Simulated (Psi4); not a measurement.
# SVWN5/6-311+G(d,p) run of BCl2F (dichlorofluoroborane), part 2 of 2

Psi4 1.11. The steps go on from the part before.

## (3) The triplet, same level

bcl2f.inp reads:

```
memory 1600 mb

molecule geom {
  0 3
  F      0.114370    -1.165320    -0.781190
  B      0.007910    -0.080610    -0.054040
  Cl    -1.549540     0.373780     0.571420
  Cl     1.427260     0.872140     0.263810
  symmetry c1
  no_reorient
  no_com
}

set {
  basis 6-311+G**
  reference uks
  puream true
  e_convergence 1e-09
  d_convergence 1e-08
  scf_type pk
  dft_radial_points 99
  dft_spherical_points 590
  maxiter 100
}

energy("scf", dft_functional={"name": "SVWN5", "x_functionals": {"LDA_X": {}}, "c_functionals": {"LDA_C_VWN": {}}})
```

On the command line:

```sh
$ psi4 bcl2f.inp bcl2f.out -n 1
```

bcl2f.out:

```text
Psi4 1.11 release

   => Loading Basis Set <=

    Name: 6-311+G**
    Role: ORBITAL
    Keyword: BASIS

         ---------------------------------------------------------
                                   SCF
                              UKS Reference
                        1 Threads,   1525 MiB Core
         ---------------------------------------------------------

  ==> Geometry <==

    Molecular point group: c1
    Full point group: C1

    Geometry (in Angstrom), charge = 0, multiplicity = 3:

       Center              X                  Y                   Z               Mass
    ------------   -----------------  -----------------  -----------------  -----------------
         F            0.114370000000    -1.165320000000    -0.781190000000    18.998403162730
         B            0.007910000000    -0.080610000000    -0.054040000000    11.009305360000
         CL          -1.549540000000     0.373780000000     0.571420000000    34.968852682000
         CL           1.427260000000     0.872140000000     0.263810000000    34.968852682000

  Running in c1 symmetry.

  Rotational constants: A =      0.21795  B =      0.10475  C =      0.07075 [cm^-1]
  Rotational constants: A =   6533.98786  B =   3140.31978  C =   2120.95915 [MHz]
  Nuclear repulsion =  181.669072785720488

  Charge       = 0
  Multiplicity = 3
  Electrons    = 48
  Nalpha       = 25
  Nbeta        = 23

  ==> Algorithm <==

  SCF Algorithm Type is PK.
  DIIS enabled.
  MOM disabled.
  Fractional occupation disabled.
  Guess Type is SAD.
  Energy threshold   = 1.00e-09
  Density threshold  = 1.00e-08
  Integral threshold = 1.00e-12

  ==> Primary Basis <==

  Basis Set: 6-311+G**
    Blend: 6-311+G**
    Number of shells: 48
    Number of basis functions: 104
    Number of Cartesian functions: 108
    Spherical Harmonics?: true
    Max angular momentum: 2

  ==> DFT Potential <==

   => LibXC <=

    Version 7.1.2

   => Composite Functional: SVWN5 <=

    Slater exchange
    Vosko, Wilk & Nusair (VWN5)

    Deriv               =              1
    GGA                 =          FALSE
    Meta                =          FALSE

    Exchange Hybrid     =          FALSE
    MP2 Hybrid          =          FALSE

   => Exchange Functionals <=

    1.0000         XC_LDA_X

   => Correlation Functionals <=

    1.0000     XC_LDA_C_VWN

   => LibXC Density Thresholds  <==

    XC_LDA_C_VWN:  1.00E-15
    XC_LDA_X:  1.00E-15

   => Molecular Quadrature <=

    Radial Scheme          =       TREUTLER
    Pruning Scheme         =           NONE
    Nuclear Scheme         =       TREUTLER

    Blocking Scheme        =         OCTREE
    BS radius alpha        =              1
    Pruning alpha          =              1
    Radial Points          =             99
    Spherical Points       =            590
    Total Points           =         227161
    Total Blocks           =           1784
    Max Points             =            256
    Max Functions          =             94
    Weights Tolerance      =       1.00E-15

  ==> Integral Setup <==

  Using in-core PK algorithm.
   Calculation information:
      Number of atoms:                   4
      Number of AO shells:              48
      Number of primitives:             90
      Number of atomic orbitals:       108
      Number of basis functions:       104

      Integral cutoff                 1.00e-12
      Number of threads:                 1

  Performing in-core PK
  Using 29817060 doubles for integral storage.
  We computed 571696 shell quartets total.
  Whereas there are 692076 unique shell quartets.

  ==> DiskJK: Disk-Based J/K Matrices <==

    J tasked:                  Yes
    K tasked:                   No
    wK tasked:                  No
    Memory [MiB]:             1018
    Schwarz Cutoff:          1E-12

  Cached 100.0% of DFT collocation blocks in 0.123 [GiB].

  Minimum eigenvalue in the overlap matrix is 1.0797432659E-03.
  Reciprocal condition number of the overlap matrix is 1.5811206599E-04.
    Using symmetric orthogonalization.

  ==> Pre-Iterations <==

  SCF Guess: Superposition of Atomic Densities via on-the-fly atomic UHF (no occupation information).

   -------------------------
    Irrep   Nso     Nmo
   -------------------------
     A        104     104
   -------------------------
    Total     104     104
   -------------------------

  ==> Iterations <==

                        Total Energy        Delta E     RMS |[F,P]|

   @UKS iter SAD: -1041.27151068921421   -1.04127e+03   0.00000e+00
   @UKS iter   1: -1040.98603433092831    2.85476e-01   6.59335e-03 DIIS/ADIIS
   @UKS iter   2: -1039.54287486544558    1.44316e+00   1.67194e-02 DIIS/ADIIS
   @UKS iter   3: -1041.14784610344236   -1.60497e+00   3.80471e-03 DIIS/ADIIS
   @UKS iter   4: -1041.19958075330715   -5.17346e-02   1.56059e-03 DIIS/ADIIS
   @UKS iter   5: -1041.20907379640062   -9.49304e-03   6.05266e-04 DIIS/ADIIS
   @UKS iter   6: -1041.21115476059708   -2.08096e-03   7.99216e-05 DIIS
   @UKS iter   7: -1041.21118998206498   -3.52215e-05   1.87695e-05 DIIS
   @UKS iter   8: -1041.21116378076181    2.62013e-05   5.57217e-05 DIIS
   @UKS iter   9: -1041.21119209640392   -2.83156e-05   6.99262e-06 DIIS
   @UKS iter  10: -1041.21119241731890   -3.20915e-07   8.03385e-07 DIIS
   @UKS iter  11: -1041.21119242057193   -3.25304e-09   3.25634e-07 DIIS
   @UKS iter  12: -1041.21119242106192   -4.89990e-10   1.55310e-07 DIIS
   @UKS iter  13: -1041.21119242118698   -1.25056e-10   3.60015e-08 DIIS
   @UKS iter  14: -1041.21119242119403   -7.04858e-12   2.13776e-09 DIIS
  Energy and wave function converged.

  ==> Post-Iterations <==

   Electrons on quadrature grid:
      Nalpha   =   24.9999999655 ; deviation = -3.451e-08
      Nbeta    =   22.9999999663 ; deviation = -3.375e-08
      Ntotal   =   47.9999999317 ; deviation = -6.826e-08

   @Spin Contamination Metric:   1.816341514E-03
   @S^2 Expected:                2.000000000E+00
   @S^2 Observed:                2.001816342E+00
   @S   Expected:                1.000000000E+00
   @S   Observed:                1.000000000E+00

    Orbital Energies [Eh]
    ---------------------

    Alpha Occupied:

       1A   -100.420047     2A   -100.420046     3A    -24.102368
       4A     -9.219123     5A     -9.219094     6A     -7.079814
       7A     -7.079814     8A     -7.074956     9A     -7.074956
      10A     -7.068006    11A     -7.068006    12A     -6.489806
      13A     -1.121379    14A     -0.837786    15A     -0.813632
      16A     -0.515947    17A     -0.466912    18A     -0.464473
      19A     -0.426948    20A     -0.376431    21A     -0.373585
      22A     -0.357148    23A     -0.347957    24A     -0.339993
      25A     -0.071540

    Alpha Virtual:

      26A     -0.031402    27A      0.015766    28A      0.018172
      29A      0.030309    30A      0.032966    31A      0.057696
      32A      0.069197    33A      0.080393    34A      0.081769
      35A      0.098281    36A      0.108097    37A      0.115004
      38A      0.123389    39A      0.128663    40A      0.156663
      41A      0.256615    42A      0.269410    43A      0.275234
      44A      0.329541    45A      0.331141    46A      0.350368
      47A      0.359374    48A      0.404543    49A      0.406773
      50A      0.420822    51A      0.435256    52A      0.440321
      53A      0.458283    54A      0.474390    55A      0.502336
      56A      0.652638    57A      0.697334    58A      0.724200
      59A      0.751301    60A      0.755068    61A      0.760271
      62A      0.792834    63A      0.814686    64A      0.833045
      65A      1.023432    66A      1.034658    67A      1.106235
      68A      1.147067    69A      1.189828    70A      1.272940
      71A      1.298804    72A      1.302465    73A      1.431206
      74A      1.445397    75A      1.721713    76A      1.838505
      77A      2.113797    78A      2.122502    79A      2.148374
      80A      2.150000    81A      2.166996    82A      2.220133
      83A      2.371930    84A      2.408148    85A      3.669546
      86A      3.697000    87A      3.869428    88A      3.936789
      89A      4.335080    90A      6.112666    91A      6.138289
      92A      6.262332    93A      9.513839    94A      9.617471
      95A     14.305276    96A     25.570475    97A     25.610312
      98A     25.633394    99A     25.675100   100A     25.938358
     101A     26.113237   102A     66.598264   103A    215.354193
     104A    215.467749

    Beta Occupied:

       1A   -100.416588     2A   -100.416587     3A    -24.096101
       4A     -9.215169     5A     -9.215140     6A     -7.072684
       7A     -7.072684     8A     -7.071381     9A     -7.071381
      10A     -7.064264    11A     -7.064264    12A     -6.479587
      13A     -1.110106    14A     -0.818573    15A     -0.794954
      16A     -0.501261    17A     -0.450645    18A     -0.450006
      19A     -0.407815    20A     -0.359844    21A     -0.352180
      22A     -0.342534    23A     -0.326379

    Beta Virtual:

      24A     -0.320826    25A     -0.025906    26A     -0.020926
      27A      0.018980    28A      0.032895    29A      0.034583
      30A      0.037738    31A      0.062687    32A      0.082980
      33A      0.083044    34A      0.086050    35A      0.101279
      36A      0.111927    37A      0.119145    38A      0.135516
      39A      0.136950    40A      0.167071    41A      0.261855
      42A      0.272206    43A      0.279000    44A      0.338615
      45A      0.359874    46A      0.362512    47A      0.373561
      48A      0.416179    49A      0.417086    50A      0.427115
      51A      0.441944    52A      0.450782    53A      0.477722
      54A      0.483245    55A      0.524352    56A      0.677670
      57A      0.722887    58A      0.750516    59A      0.772891
      60A      0.778242    61A      0.781669    62A      0.816434
      63A      0.832186    64A      0.845105    65A      1.054095
      66A      1.063523    67A      1.121281    68A      1.173876
      69A      1.197744    70A      1.281892    71A      1.308107
      72A      1.325402    73A      1.447459    74A      1.462037
      75A      1.771477    76A      1.847413    77A      2.134087
      78A      2.136144    79A      2.162123    80A      2.162768
      81A      2.188907    82A      2.239191    83A      2.386182
      84A      2.428467    85A      3.684491    86A      3.712041
      87A      3.881207    88A      3.947251    89A      4.345733
      90A      6.127246    91A      6.152196    92A      6.270978
      93A      9.523057    94A      9.626787    95A     14.322591
      96A     25.579150    97A     25.628625    98A     25.642094
      99A     25.693206   100A     25.944921   101A     26.120093
     102A     66.606101   103A    215.358145   104A    215.471706

    Final Occupation by Irrep:
              A
    DOCC [    23 ]
    SOCC [     2 ]
    NA   [    25 ]
    NB   [    23 ]

  @UKS Final Energy: -1041.21119242119403

   => Energetics <=

    Nuclear Repulsion Energy =            181.6690727857204877
    One-Electron Energy =               -1803.2556242788296004
    Two-Electron Energy =                 647.4077065477124506
    DFT Exchange-Correlation Energy =     -67.0323474757974651
    Empirical Dispersion Energy =           0.0000000000000000
    VV10 Nonlocal Energy =                  0.0000000000000000
    Total Energy =                      -1041.2111924211940277

  UHF NO Occupations:
  HONO-2 :   23  A 1.9996283
  HONO-1 :   24  A 1.0000000
  HONO-0 :   25  A 1.0000000
  LUNO+0 :   26  A 0.0003717
  LUNO+1 :   27  A 0.0001657
  LUNO+2 :   28  A 0.0001104
  LUNO+3 :   29  A 0.0000760

Computation Completed

Properties will be evaluated at   0.000000,   0.000000,   0.000000 [a0]

Properties computed using the SCF density matrix

 Multipole Moments:

 ------------------------------------------------------------------------------------
     Multipole            Electronic (a.u.)      Nuclear  (a.u.)        Total (a.u.)
 ------------------------------------------------------------------------------------

 L = 1.  Multiply by 2.5417464519 to convert [e a0] to [Debye]
 Dipole X            :          1.8602895           -1.9083966           -0.0481071
 Dipole Y            :        -18.9545392           19.4447338            0.4901946
 Dipole Z            :        -12.7067091           13.0353308            0.3286217
 Magnitude           :                                                    0.5921126

 ------------------------------------------------------------------------------------

	total time  =          9 seconds =       0.15 minutes

    Psi4 run time: 0:00:09.27
```

Wall time 10 s (1 thread of Intel Xeon 6975P-C (Granite Rapids), shared host); peak memory 0.56 GiB.

## (4) What came out

What follows sums up all 2 parts.

Level: SVWN5/6-311+G**.

```
                                        quantity           value
                           singlet: total energy  -1041.44168 Eh
                          singlet: dipole moment          0.28 D
                            singlet: HOMO energy        -8.19 eV
                            singlet: LUMO energy        -2.38 eV
                          singlet: HOMO–LUMO gap         5.80 eV
                           triplet: total energy  -1041.21119 Eh
                          triplet: dipole moment          1.50 D
     triplet: HOMO energy (highest over α and β)        -1.95 eV
                                   triplet: ⟨S²⟩           2.002
vertical energy of the triplet above the singlet        6.272 eV
```

In words: At this shape the triplet lies 6.27 eV (145 kcal/mol) above the singlet.
